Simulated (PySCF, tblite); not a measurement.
**C4H13GeN: geometry, infrared bands and NMR shifts**

Aim: predict the infrared bands and NMR shifts of C4H13GeN (`CNC[CH2][GeH2][CH3]`).

The runs use tblite 0.8.0 and PySCF 2.14.0, with density-fitted response routines of our own; the level of theory stands in each step. All values are computed, except where a source is named. Atoms are numbered from 0 throughout.

## (1) Starting geometry

19 atoms, charge 0, multiplicity 1; geometry from: force field or distance geometry start.

Bonds of the start (Å): C0–N1 1.43, N1–C2 1.43, C2–C3 1.49, C3–Ge4 1.94, Ge4–C5 1.93, C0–H6 1.11, C0–H7 1.10, C0–H8 1.13, N1–H9 1.06, C2–H10 1.10, C2–H11 1.12, C3–H12 1.08, C3–H13 1.15, Ge4–H14 1.57, Ge4–H15 1.57, C5–H16 1.09, C5–H17 1.10, C5–H18 1.14.

## (2) Relaxing the molecule with GFN2-xTB

The job: settings as JSON, then the geometry in Å.

```
{"job": {"kind": "relax", "xc": "GFN2-xTB", "basis": "xTB"}, "charge": 0, "multiplicity": 1}
C     -1.912400     1.030300    -0.467400
N     -1.473900     0.393000     0.739100
C     -1.155100    -0.976700     0.486100
C      0.050200    -1.191000    -0.365900
Ge     1.678200    -0.527800     0.443900
C      2.380300     1.062700    -0.399500
H     -2.072300     2.114200    -0.298200
H     -1.245500     0.874200    -1.331900
H     -2.934800     0.590700    -0.671400
H     -2.261500     0.429700     1.449900
H     -0.991600    -1.500000     1.445100
H     -2.040100    -1.411000    -0.044300
H     -0.109900    -0.893300    -1.394700
H      0.183500    -2.334000    -0.357100
H      1.312700    -0.223900     1.938900
H      2.808900    -1.610800     0.374600
H      2.560500     0.961500    -1.474700
H      1.806600     1.970600    -0.146700
H      3.406500     1.251000     0.066900
```

Run with:

```console
OMP_NUM_THREADS=1 python probes_run.py task.json out
```

This one command runs all jobs of the session in turn.

**Question.** This job is followed by: GFN2-xTB harmonic vibrations, gas phase; GIAO PBE0/pcSseg-1 NMR shielding, non-relativistic, gas phase. Predict these results of the whole session: strongest single infrared mode (GFN2-xTB); zero-point energy (GFN2-xTB); 13C shifts against TMS (PBE0/pcSseg-1); 1H shifts against TMS (PBE0/pcSseg-1, means over atoms taken as alike); 15N shifts against NH3 (PBE0/pcSseg-1); 73Ge shifts against GeMe4 (PBE0/pcSseg-1).

**Answer**, as computed:

| quantity | value |
| --- | --- |
| strongest single infrared mode (GFN2-xTB) | 2001 cm⁻¹, 470 km/mol |
| zero-point energy (GFN2-xTB) | 100.4 kcal/mol |
| 13C shifts against TMS (PBE0/pcSseg-1) | 51.7, 37.3, 18.6, -2.3 ppm |
| 1H shifts against TMS (PBE0/pcSseg-1, means over atoms taken as alike) | 3.87, 2.79, 2.39, 1.35, 0.94, 0.36 ppm |
| 15N shifts against NH3 (PBE0/pcSseg-1) | 55.4 ppm |
| 73Ge shifts against GeMe4 (PBE0/pcSseg-1) | -154 ppm |

Over 110 steps the energy fell by 0.660 eV; of the close pairs, Ge4–H14 changed most, 1.569 to 1.502 Å. All 51 modes are real, so the xTB geometry is a minimum. The strongest single mode, at 2001 cm⁻¹, moves mainly H14. Unscaled tight-binding wavenumbers are off by several per cent, some by more. Its intensities can rank the bands wrongly. The most deshielded carbon is C2 (sp3 CH2 bonded to N), at 51.7 ppm: pulled downfield by the heteroatom. At PBE0/pcSseg-1: The widest tensor belongs to Ge4: span 207 ppm, with a paramagnetic part of -1268 ppm. Spin-orbit coupling is left out, which matters for shieldings and couplings at and beside the heavy atoms.

Wall-clock, with 19 atoms in the input: PBE0/pcSseg-1 NMR shielding in PySCF, 32 s, on one thread of Arm Neoverse V2. The hosts were shared with other jobs, which can slow a run.
